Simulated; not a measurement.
# AlB2Sb3: from a guess to a relaxed structure, part 2 of 3

Where does this trial cell of AlB2Sb3 go when cell and atoms are let free?

DFT PBE, scalar-relativistic, plane waves, PAW. The steps go on from the part before.

### Step 3. A loose first relaxation

File input.yaml:

```yaml
crystal:
  lattice:
    - [-1.92651356, 1.92651356, 8.17350481]
    - [1.92651356, -1.92651356, 8.17350481]
    - [1.92651356, 1.92651356, -8.17350481]
  atoms:
    - { symbol: Al, position: [0.0, 0.0, 0.0] }
    - { symbol: B, position: [0.66666667, 0.66666667, 0.0] }
    - { symbol: B, position: [0.33333333, 0.33333333, 0.0] }
    - { symbol: Sb, position: [0.25, 0.75, 0.5] }
    - { symbol: Sb, position: [0.91666667, 0.41666667, 0.5] }
    - { symbol: Sb, position: [0.58333333, 0.08333333, 0.5] }
basis:
  ecutwfc: 420
kpoints:
  mp_grid: { grid: [6, 6, 6] }
hamiltonian:
  xc: pbe
scf:
  occupations: { method: gaussian, width: 0.1 }
  lower_state_search: "off"
output:
  forces: true
  stress: true
  eigenvalues: true
relax:
  adjacent_minimum: "off"
  f_tol: 0.04
  max_steps: 70
  cell: { stress_tol: 0.4 }
```

Launch:

```
$ dft run input.yaml --threads 1 --pin off --max-ram 2560MiB --backend cpu --events-out ev --progress --plain --runs-dir out
```

The program printed:

```text
Warning: RAYON_NUM_THREADS=1 ignored (pool sized by the plan → 1); use --threads N
basis.fft_grid_basis auto: the FFT boxes are laid along the combinations [[1, 0, 1], [0, 1, 1], [0, 0, 1]] of the cell's own vectors, 3.853, 3.853 and 8.616 Å long. The dense box has 27×27×60 points. Along the cell's own vectors, as sized, it would have 60×60×60, 4.94 times as many. Of the 8 symmetry operations that the crystal satisfies within crystal.symmetry.tolerance (time reversal apart; of a slab, those that keep its plane) the dense box along the cell's own vectors carries 8, and the one as laid loses 6 of those. basis.fft_grid_basis: typed keeps the cell's own vectors: state it where this run's energies or levels are differenced outside the engine with another run's, or held beside a run that keeps those vectors.
Engine: dft, x86_64-unknown-linux-gnu
Pseudopotentials: kind: paw
Pseudopotential: Al, paw, valence charge 3, recommended cutoff 420 eV (normal), Al.paw
Pseudopotential: B, paw, valence charge 3, recommended cutoff 420 eV (normal), B.paw
Pseudopotential: Sb, paw, valence charge 15, recommended cutoff 420 eV (normal), Sb.paw
Functional definition: PBE
  parameter kappa = 0.804
  parameter beta = 0.06672455060314922
  exchange = pbe_x(kappa = kappa, mu = beta*pi^2/3)
  correlation = pbe_c(beta = beta)
Crystal: 6 atoms, lattice volume = 121.342 Å³
Basis set: ecut = 420 eV, 2343 PW (Γ), FFT grids on a1+a3, a2+a3, a3, exchange–correlation on 54×54×120 points (8 copies of the dense FFT grid, shifted against one another)
Bands: 33, of which v1, the nominal top of the filled ones, is band 27 counted from 1 (26 counted from 0)
Symmetry: 8 space group operations
Space group: I-4m2 (ITA 119), of the structure as read, at distance tolerance 5.0e-5 Å
k-points: 30 of 216 (time reversal used)
Non-local potential: Al, projectors of the file, l = 0: 2, l = 1: 2, l = 2: 1
Non-local potential: B, projectors of the file, l = 0: 2, l = 1: 2, l = 2: 1
Non-local potential: Sb, projectors of the file, l = 0: 2, l = 1: 2, l = 2: 2, l = 3: 2
PAW form: soft (Blöchl's): semilocal exchange-correlation on the pseudo side does not see the compensation charge
PAW one-centre angular grid: Al, 110 points (default); XC on 64 Gauss nodes
PAW one-centre angular grid: B, 110 points (default); XC on 64 Gauss nodes
PAW one-centre angular grid: Sb, 590 points (default); XC on 64 Gauss nodes
Initial density: superposition of atomic densities (neutral atoms: chi_scale 0, normalization atom), corrected by the library's trained network
Initial wavefunctions: pseudopotential atomic-orbital guess
Functional: x = pbe(κ = 0.804, μ = 0.2195149727645171), c = pbe(β = 0.06672455060314922)
SCF iter   1: F=—  HF=-20299.240560 eV  |F-HF|=—  |Δ(HF+E_count)|=         —  Δρ=2.33e-3  dr2=1.31e-2  ethr=1.77e-3  ⟨swp⟩=6.4  Hψ=4422  notcnv=0
preconditioner: auto → Resta (q_TF=auto, 2.384 Å⁻¹)  ε∞=4.9  [insulator: Δε(μ)=0.497 eV  Ē_g=8.407 eV  σ=0.100 eV  W_gap=1.00  n_scr=26 (ndim 8)  ℏωp=16.5 eV  f_vac=0.006  D(μ)=0.00/eV (n_scr^D=0)  ε∞_Penn≈4.9]
SCF iter   2: F=—  HF=-20299.236932 eV  |F-HF|=—  |Δ(HF+E_count)|=   3.63e-3  Δρ=1.20e-3  dr2=2.95e-3  ethr=2.42e-5  ⟨swp⟩=2.0  Hψ=1990  notcnv=0
SCF iter   3: F=—  HF=-20299.236785 eV  |F-HF|=—  |Δ(HF+E_count)|=   1.47e-4  Δρ=4.45e-4  dr2=3.85e-4  ethr=5.47e-6  ⟨swp⟩=2.7  Hψ=1555  notcnv=0
SCF iter   4: F=—  HF=-20299.236886 eV  |F-HF|=—  |Δ(HF+E_count)|=   1.00e-4  Δρ=1.82e-4  dr2=7.04e-5  ethr=7.13e-7  ⟨swp⟩=2.1  Hψ=1183  notcnv=0
SCF iter   5: F=—  HF=-20299.236990 eV  |F-HF|=—  |Δ(HF+E_count)|=   1.04e-4  Δρ=4.94e-5  dr2=4.97e-6  ethr=1.30e-7  ⟨swp⟩=2.0  Hψ=1311  notcnv=0
SCF iter   6: F=—  HF=-20299.236996 eV  |F-HF|=—  |Δ(HF+E_count)|=   5.83e-6  Δρ=1.31e-5  dr2=2.96e-7  ethr=9.20e-9  ⟨swp⟩=2.0  Hψ=1310  notcnv=0
SCF iter   7: F=-20299.236996 eV  HF=-20299.236996 eV  |F-HF|=7.52e-9  |Δ(HF+E_count)|=   9.34e-8  Δρ=4.35e-6  dr2=2.09e-8  ethr=1.85e-10  ⟨swp⟩=9.8  Hψ=4543  notcnv=0
SCF 1 converged in 7 iterations: F = -20299.236996 eV  dr2 = 2.09e-8
relax step   1: F+E_penalty+E_count = -20299.23699629 eV  Δ(F+E_penalty+E_count) = +0.000e0 eV  max|allowed force component| = 4.334e0 eV/Å  Δτ_max = 0.0000 Å  P = +10.893 GPa  Ω = 121.342 Å³  (7 SCF iters, dr2 threshold 1.00e-7 eV, accepted)
Crystal: 6 atoms, lattice volume = 126.686 Å³
Basis set: ecut = 420 eV, 2527 PW (Γ), FFT grids on a1+a3, a2+a3, a3, exchange–correlation on 54×54×120 points (8 copies of the dense FFT grid, shifted against one another)
Initial density: handed on by an earlier stage of this run
Initial wavefunctions: those handed on with the density
iter 1 solved again at ethr=2.29e-4 eV; its pass at ethr=3.10e-3 eV (dr2=1.23e-1 eV) is discarded
SCF iter   1: F=—  HF=-20300.559760 eV  |F-HF|=—  |Δ(HF+E_count)|=         —  Δρ=1.11e-2  dr2=1.28e-1  ethr=2.29e-4  ⟨swp⟩=1.0  Hψ=5522  notcnv=0
preconditioner: auto → Resta (q_TF=auto, 2.367 Å⁻¹)  ε∞=4.8  [insulator: Δε(μ)=0.292 eV  Ē_g=8.247 eV  σ=0.100 eV  W_gap=0.96  n_scr=26 (ndim 8)  ℏωp=16.2 eV  f_vac=0.008  D(μ)=0.02/eV (n_scr^D=0)  ε∞_Penn≈4.8]
SCF iter   2: F=—  HF=-20300.537880 eV  |F-HF|=—  |Δ(HF+E_count)|=   2.19e-2  Δρ=5.45e-3  dr2=2.43e-2  ethr=2.29e-4  ⟨swp⟩=2.3  Hψ=1343  notcnv=0
SCF iter   3: F=—  HF=-20300.536976 eV  |F-HF|=—  |Δ(HF+E_count)|=   9.04e-4  Δρ=1.35e-3  dr2=1.98e-3  ethr=4.50e-5  ⟨swp⟩=2.2  Hψ=1182  notcnv=0
SCF iter   4: F=—  HF=-20300.537546 eV  |F-HF|=—  |Δ(HF+E_count)|=   5.70e-4  Δρ=2.40e-4  dr2=1.36e-4  ethr=3.67e-6  ⟨swp⟩=2.1  Hψ=1264  notcnv=0
SCF iter   5: F=—  HF=-20300.537675 eV  |F-HF|=—  |Δ(HF+E_count)|=   1.29e-4  Δρ=9.09e-5  dr2=1.54e-5  ethr=2.52e-7  ⟨swp⟩=2.0  Hψ=1341  notcnv=0
SCF iter   6: F=—  HF=-20300.537685 eV  |F-HF|=—  |Δ(HF+E_count)|=   1.04e-5  Δρ=2.64e-5  dr2=1.21e-6  ethr=2.86e-8  ⟨swp⟩=2.0  Hψ=1653  notcnv=0
SCF iter   7: F=-20300.537686 eV  HF=-20300.537686 eV  |F-HF|=4.74e-8  |Δ(HF+E_count)|=   4.75e-7  Δρ=6.90e-6  dr2=6.42e-8  ethr=1.11e-9  ⟨swp⟩=7.1  Hψ=4311  notcnv=0
SCF 2 converged in 7 iterations: F = -20300.537686 eV  dr2 = 6.42e-8
relax step   2: F+E_penalty+E_count = -20300.53768570 eV  Δ(F+E_penalty+E_count) = -1.301e0 eV  max|allowed force component| = 9.806e-1 eV/Å  Δτ_max = 0.1949 Å  P = +3.789 GPa  Ω = 126.686 Å³  energy of the carried Pulay correction = -2.324e-3 eV  (7 SCF iters, dr2 threshold 6.00e-7 eV, accepted)
Crystal: 6 atoms, lattice volume = 130.116 Å³
Basis set: ecut = 420 eV, 2569 PW (Γ), FFT grids on a1+a3, a2+a3, a3, exchange–correlation on 54×54×120 points (8 copies of the dense FFT grid, shifted against one another)
iter 1 solved again at ethr=1.22e-4 eV; its pass at ethr=3.10e-3 eV (dr2=6.58e-2 eV) is discarded
SCF iter   1: F=—  HF=-20300.755544 eV  |F-HF|=—  |Δ(HF+E_count)|=         —  Δρ=6.74e-3  dr2=6.73e-2  ethr=1.22e-4  ⟨swp⟩=1.3  Hψ=6131  notcnv=0
preconditioner: auto → Resta (q_TF=auto, 2.356 Å⁻¹)  ε∞=4.9  [insulator: Δε(μ)=0.278 eV  Ē_g=8.100 eV  σ=0.100 eV  W_gap=0.95  n_scr=26 (ndim 8)  ℏωp=15.9 eV  f_vac=0.008  D(μ)=0.03/eV (n_scr^D=0)  ε∞_Penn≈4.9]
SCF iter   2: F=—  HF=-20300.746673 eV  |F-HF|=—  |Δ(HF+E_count)|=   8.87e-3  Δρ=3.40e-3  dr2=1.19e-2  ethr=1.22e-4  ⟨swp⟩=2.0  Hψ=1083  notcnv=0
SCF iter   3: F=—  HF=-20300.746796 eV  |F-HF|=—  |Δ(HF+E_count)|=   1.23e-4  Δρ=9.75e-4  dr2=1.11e-3  ethr=2.20e-5  ⟨swp⟩=2.0  Hψ=1186  notcnv=0
SCF iter   4: F=—  HF=-20300.747099 eV  |F-HF|=—  |Δ(HF+E_count)|=   3.03e-4  Δρ=1.82e-4  dr2=8.56e-5  ethr=2.05e-6  ⟨swp⟩=2.0  Hψ=1266  notcnv=0
SCF iter   5: F=—  HF=-20300.747187 eV  |F-HF|=—  |Δ(HF+E_count)|=   8.76e-5  Δρ=6.78e-5  dr2=9.41e-6  ethr=1.59e-7  ⟨swp⟩=2.0  Hψ=1314  notcnv=0
SCF iter   6: F=—  HF=-20300.747195 eV  |F-HF|=—  |Δ(HF+E_count)|=   7.87e-6  Δρ=1.98e-5  dr2=7.48e-7  ethr=1.74e-8  ⟨swp⟩=2.5  Hψ=1626  notcnv=0
SCF iter   7: F=-20300.747195 eV  HF=-20300.747195 eV  |F-HF|=3.33e-8  |Δ(HF+E_count)|=   4.98e-7  Δρ=5.74e-6  dr2=4.99e-8  ethr=1.11e-9  ⟨swp⟩=6.8  Hψ=4165  notcnv=0
SCF 3 converged in 7 iterations: F = -20300.747195 eV  dr2 = 4.99e-8
relax step   3: F+E_penalty+E_count = -20300.74719534 eV  Δ(F+E_penalty+E_count) = -2.095e-1 eV  max|allowed force component| = 7.402e-2 eV/Å  Δτ_max = 0.0896 Å  P = +0.813 GPa  Ω = 130.116 Å³  energy of the carried Pulay correction = -3.763e-3 eV  (7 SCF iters, dr2 threshold 6.00e-7 eV, accepted)
Crystal: 6 atoms, lattice volume = 131.468 Å³
Basis set: ecut = 420 eV, 2553 PW (Γ), FFT grids on a1+a3, a2+a3, a3, exchange–correlation on 54×54×120 points (8 copies of the dense FFT grid, shifted against one another)
iter 1 solved again at ethr=7.14e-6 eV; its pass at ethr=3.10e-3 eV (dr2=3.86e-3 eV) is discarded
SCF iter   1: F=—  HF=-20300.765774 eV  |F-HF|=—  |Δ(HF+E_count)|=         —  Δρ=1.43e-3  dr2=3.93e-3  ethr=7.14e-6  ⟨swp⟩=1.8  Hψ=5876  notcnv=0
preconditioner: auto → Resta (q_TF=auto, 2.352 Å⁻¹)  ε∞=4.9  [insulator: Δε(μ)=0.277 eV  Ē_g=8.049 eV  σ=0.100 eV  W_gap=0.95  n_scr=26 (ndim 8)  ℏωp=15.9 eV  f_vac=0.005  D(μ)=0.02/eV (n_scr^D=0)  ε∞_Penn≈4.9]
SCF iter   2: F=—  HF=-20300.765069 eV  |F-HF|=—  |Δ(HF+E_count)|=   7.05e-4  Δρ=6.67e-4  dr2=7.03e-4  ethr=7.14e-6  ⟨swp⟩=2.0  Hψ=1199  notcnv=0
SCF iter   3: F=—  HF=-20300.765046 eV  |F-HF|=—  |Δ(HF+E_count)|=   2.23e-5  Δρ=2.17e-4  dr2=7.01e-5  ethr=1.30e-6  ⟨swp⟩=2.0  Hψ=1247  notcnv=0
SCF iter   4: F=—  HF=-20300.765119 eV  |F-HF|=—  |Δ(HF+E_count)|=   7.20e-5  Δρ=4.36e-5  dr2=3.75e-6  ethr=1.30e-7  ⟨swp⟩=2.0  Hψ=1336  notcnv=0
SCF iter   5: F=-20300.765121 eV  HF=-20300.765121 eV  |F-HF|=2.75e-7  |Δ(HF+E_count)|=   2.54e-6  Δρ=1.33e-5  dr2=2.84e-7  ethr=1.11e-9  ⟨swp⟩=7.2  Hψ=4687  notcnv=0
SCF 4 converged in 5 iterations: F = -20300.765121 eV  dr2 = 2.84e-7
relax step   4: F+E_penalty+E_count = -20300.76512134 eV  Δ(F+E_penalty+E_count) = -1.793e-2 eV  max|allowed force component| = 5.226e-2 eV/Å  Δτ_max = 0.0083 Å  P = +0.093 GPa  Ω = 131.468 Å³  energy of the carried Pulay correction = -4.320e-3 eV  (5 SCF iters, dr2 threshold 6.00e-7 eV, accepted)
Crystal: 6 atoms, lattice volume = 131.644 Å³
iter 1 solved again at ethr=1.27e-7 eV; its pass at ethr=3.10e-3 eV (dr2=6.84e-5 eV) is discarded
SCF iter   1: F=—  HF=-20300.765242 eV  |F-HF|=—  |Δ(HF+E_count)|=         —  Δρ=2.65e-4  dr2=7.81e-5  ethr=1.27e-7  ⟨swp⟩=3.0  Hψ=5053  notcnv=0
preconditioner: auto → Resta (q_TF=auto, 2.352 Å⁻¹)  ε∞=4.9  [insulator: Δε(μ)=0.247 eV  Ē_g=8.042 eV  σ=0.100 eV  W_gap=0.92  n_scr=26 (ndim 8)  ℏωp=15.9 eV  f_vac=0.005  D(μ)=0.03/eV (n_scr^D=0)  ε∞_Penn≈4.9]
SCF iter   2: F=—  HF=-20300.765285 eV  |F-HF|=—  |Δ(HF+E_count)|=   4.32e-5  Δρ=1.32e-4  dr2=1.68e-5  ethr=1.27e-7  ⟨swp⟩=2.1  Hψ=1188  notcnv=0
SCF iter   3: F=—  HF=-20300.765284 eV  |F-HF|=—  |Δ(HF+E_count)|=   7.99e-7  Δρ=3.33e-5  dr2=1.47e-6  ethr=3.11e-8  ⟨swp⟩=2.0  Hψ=1137  notcnv=0
SCF iter   4: F=-20300.765284 eV  HF=-20300.765284 eV  |F-HF|=3.67e-8  |Δ(HF+E_count)|=   3.72e-7  Δρ=6.83e-6  dr2=1.21e-7  ethr=3.16e-10  ⟨swp⟩=5.1  Hψ=4607  notcnv=0
SCF 5 converged in 4 iterations: F = -20300.765284 eV  dr2 = 1.21e-7
relax step   5: F+E_penalty+E_count = -20300.76528446 eV  Δ(F+E_penalty+E_count) = -1.631e-4 eV  max|allowed force component| = 1.265e-2 eV/Å  Δτ_max = 0.0047 Å  P = -0.017 GPa  Ω = 131.644 Å³  energy of the carried Pulay correction = -4.392e-3 eV  (4 SCF iters, dr2 threshold 1.71e-7 eV, accepted)
Basis set: ecut = 420 eV, 2553 PW (Γ), FFT grids on a1+a3, a2+a3, a3, exchange–correlation on 54×54×128 points (8 copies of the dense FFT grid, shifted against one another)
Initial wavefunctions: pseudopotential atomic-orbital guess (no wavefunctions were taken with the density)
iter 1 solved again at ethr=6.44e-7 eV; its pass at ethr=3.10e-3 eV (dr2=3.48e-4 eV) is discarded
SCF iter   1: F=—  HF=-20300.770712 eV  |F-HF|=—  |Δ(HF+E_count)|=         —  Δρ=1.10e-4  dr2=2.00e-6  ethr=6.44e-7  ⟨swp⟩=2.9  Hψ=6651  notcnv=0
preconditioner: auto → Resta (q_TF=auto, 2.352 Å⁻¹)  ε∞=4.9  [insulator: Δε(μ)=0.247 eV  Ē_g=8.041 eV  σ=0.100 eV  W_gap=0.92  n_scr=26 (ndim 8)  ℏωp=15.9 eV  f_vac=0.005  D(μ)=0.03/eV (n_scr^D=0)  ε∞_Penn≈4.9]
SCF iter   2: F=—  HF=-20300.770769 eV  |F-HF|=—  |Δ(HF+E_count)|=   5.71e-5  Δρ=5.80e-5  dr2=5.23e-7  ethr=3.70e-9  ⟨swp⟩=2.7  Hψ=1996  notcnv=0
SCF iter   3: F=—  HF=-20300.770775 eV  |F-HF|=—  |Δ(HF+E_count)|=   6.30e-6  Δρ=6.97e-6  dr2=2.34e-8  ethr=9.69e-10  ⟨swp⟩=2.0  Hψ=1355  notcnv=0
SCF iter   4: F=-20300.770775 eV  HF=-20300.770775 eV  |F-HF|=2.12e-9  |Δ(HF+E_count)|=   7.83e-8  Δρ=1.22e-6  dr2=2.92e-9  ethr=7.11e-12  ⟨swp⟩=7.1  Hψ=4204  notcnv=0
SCF 6 converged in 4 iterations: F = -20300.770775 eV  dr2 = 2.92e-9
relax step   6: F+E_penalty+E_count = -20300.77077516 eV  Δ(F+E_penalty+E_count) = -5.491e-3 eV  max|allowed force component| = 1.223e-2 eV/Å  Δτ_max = 0.0000 Å  P = +0.011 GPa  Ω = 131.644 Å³  stress off target by 3.09e-2 GPa  SCF on the basis re-selected at this cell (its energy is not comparable with the rows above)  (4 SCF iters)
basis re-selected at this cell: Δ(F+E_penalty+E_count) = -5.491e-3 eV, ΔP = +0.027 GPa vs the last step (what re-selecting the basis moved, of the pressure what is left beyond the Pulay correction that the steps carried, after the strain that the cell walked since its last selection, with what the two solves' SCF thresholds leave and, on support functions, any second-order correction that the steps lacked; it is no measure of the basis error at this ecutwfc). The dense FFT grid was sized anew with the basis: this SCF ran on 27×27×64 points, the steps before it on 27×27×60, so part of this shift can come from that change (see relax.cell in the input reference). This SCF's stress stands 3.09e-2 GPa from its target on what of the cell is left free (relax.cell.stress_tol is 4.00e-1 GPa) and its largest allowed force component is 1.22e-2 eV/Å (relax.f_tol is 4.00e-2 eV/Å): within both
SCF converged after 4 iterations
Free energy (F): -20300.770775 eV
Harris-Foulkes:  -20300.770775 eV  (|F-HF|=2.12e-9)
Internal energy: -20300.770610 eV  (E = F + TS)
E sigma→0 (E₀):  -20300.770693 eV
Entropy (-TS):   -0.000165 eV (-0.027 meV/atom)
Fermi energy:    9.105908 eV
--- Per-component energies (eV) ---
  E_band       = -530.593171
  E_kinetic    = 734.351503
  E_local      = -5410.710129  (includes V_loc(G=0)·N_el)
  E_nonlocal   = 1127.164700
  E_hartree    = 2456.987517
  E_xc         = -515.741477
  E_vxc        = -389.667903  (∫ρ·V_xc dr)
  E_paw        = -14358.164340  (= ΣΔE_a)
  E_vpaw       = -1505.707629  (= ΣTr[D̂ρ^β])
  E_aug_tail   = -0.000011  (compensation charges beyond the density's cutoff)
  E_ewald      = -4334.658371
  E_smearing   = -0.000165  (= −TS)
  E_closure    = 0.000000  (closes the sum)
  Σ components = -20300.770775   (vs F -20300.770775, Δ=0.00e0)
--- Forces (eV/Å), atoms counted from 1 ---
  atom   1  Al    -0.00000000     0.00000000     0.00000000
  atom   2  B     -0.00000000    -0.00000000     0.00187494
  atom   3  B     -0.00000000     0.00000000    -0.00187494
  atom   4  Sb     0.00000000     0.00000000     0.00000000
  atom   5  Sb     0.00000000    -0.00000000     0.01223269
  atom   6  Sb     0.00000000     0.00000000    -0.01223269
  max |Σ_I F_I| component: 7.55e-17 eV/Å
--- Stress (GPa, compression-positive) ---
        0.000541      -0.000000       0.000000
       -0.000000       0.000541      -0.000000
        0.000000      -0.000000       0.030916
  P = ⅓ Tr σ = 0.0107 GPa (0.107 kbar)
--- Band table (eV; the first three rows and the last of 30) ---
  k-point 0: bands = ["-20.5642", "-20.5642", "-20.5602", "-20.5551", "-20.5181", "-20.2110", "-20.2102", "-20.2097", "-20.2097", "-20.1894", "-20.1894", "-20.1749", "-20.1745", "-20.1606", "-20.1601", "-4.0086", "-2.3898", "-1.6255", "3.1078", "3.5800", "5.3594", "5.3594", "6.4601", "6.4601", "8.4257", "8.9715", "8.9715", "9.2186", "9.3825", "10.1196", "10.5260", "11.3056", "11.3056"]
  k-point 1: bands = ["-20.5653", "-20.5651", "-20.5579", "-20.5484", "-20.5201", "-20.2112", "-20.2107", "-20.2059", "-20.2054", "-20.1910", "-20.1901", "-20.1712", "-20.1708", "-20.1624", "-20.1619", "-3.5457", "-2.0246", "-1.3526", "2.5660", "2.9663", "4.7111", "4.8403", "5.9493", "5.9495", "6.8664", "7.3290", "7.7154", "10.3490", "10.9362", "11.1686", "11.5968", "12.0069", "12.1404"]
  k-point 2: bands = ["-20.5673", "-20.5671", "-20.5537", "-20.5350", "-20.5242", "-20.2135", "-20.2117", "-20.1974", "-20.1970", "-20.1940", "-20.1910", "-20.1662", "-20.1660", "-20.1631", "-20.1629", "-2.2231", "-1.1279", "-0.8704", "1.5117", "2.1879", "3.5852", "4.0153", "4.2576", "5.7933", "5.9839", "6.3684", "6.4257", "9.5008", "10.1212", "10.1275", "11.0509", "13.6604", "13.6844"]
  k-point 29: bands = ["-20.5642", "-20.5642", "-20.5602", "-20.5551", "-20.5181", "-20.2110", "-20.2102", "-20.2097", "-20.2097", "-20.1894", "-20.1894", "-20.1747", "-20.1746", "-20.1607", "-20.1600", "-3.8659", "-2.9985", "-0.6962", "1.4760", "5.2609", "5.2609", "6.0005", "6.4325", "6.8284", "6.8284", "8.3260", "8.3260", "9.3555", "9.4937", "10.2124", "10.4584", "11.9450", "12.4057"]
--- Relaxed structure (5 steps of the walk, 5 accepted, 1 SCFs on fresh bases) ---
  F+E_penalty+E_count = -20300.77077516 eV   max|allowed force component| = 1.223e-2 eV/Å   (the final SCF, on the basis selected at the relaxed cell)
  cell:  # Å, volume = 131.6440 Å³
    - [-1.9612445276572026, 1.9612445276572026, 8.556133308040552]
    - [1.9612445276572026, -1.9612445276572026, 8.556133308040552]
    - [1.9612445276572026, 1.9612445276572026, -8.556133308040552]
  atoms:
    - { symbol: Al, position: [-5.65966421603107e-19, -5.659664216031081e-19, -1.0266420211023836e-33] }
    - { symbol: B, position: [0.6758134269929783, 0.6758134269929783, -3.370023357006594e-33] }
    - { symbol: B, position: [0.3241865730070217, 0.3241865730070217, -1.3873732473917484e-34] }
    - { symbol: Sb, position: [0.25, 0.75, 0.49999999999999994] }
    - { symbol: Sb, position: [0.899014520217307, 0.399014520217307, 0.49999999999999994] }
    - { symbol: Sb, position: [0.600985479782693, 0.10098547978269305, 0.49999999999999994] }
```

Run time: 47 s. Hardware: 1 thread of Intel Xeon Platinum 8488C (Sapphire Rapids), shared host; peak memory 0.47 GiB.

The steps of the relaxation:

| step | energy from step 1 (eV/cell) | largest force component (eV/Å) | pressure (GPa) | volume (Å³) |
| --- | --- | --- | --- | --- |
| 1 | 0.0000 | 4.3344 | 10.89 | 121.34 |
| 2 | -1.3007 | 0.9806 | 3.79 | 126.69 |
| 3 | -1.5102 | 0.0740 | 0.81 | 130.12 |
| 4 | -1.5281 | 0.0523 | 0.09 | 131.47 |
| 5 | -1.5283 | 0.0126 | -0.02 | 131.64 |
| 6 | -1.5338 | 0.0122 | 0.01 | 131.64 |

Step 1 is the start. Step 6 repeats the geometry before it on a plane-wave basis chosen anew for that cell, so its energy need not be comparable with the rows above.

Lengths and angles in the start's conventional setting:

|  | before | after | change |
| --- | --- | --- | --- |
| a (Å) | 3.853 | 3.922 | +1.8 % |
| b (Å) | 3.853 | 3.922 | +1.8 % |
| c (Å) | 16.347 | 17.112 | +4.7 % |
| volume (Å³/atom) | 20.22 | 21.94 | +8.5 % |
| shortest distance (Å) | 2.359 | 2.336 | -1.0 % |
| space group (0.01 Å) | I-4m2 | I-4m2 | same |

Forces and stress were held to the start's 8 operations: a distortion of lower symmetry was not tested.

[end of part 2 of 3]
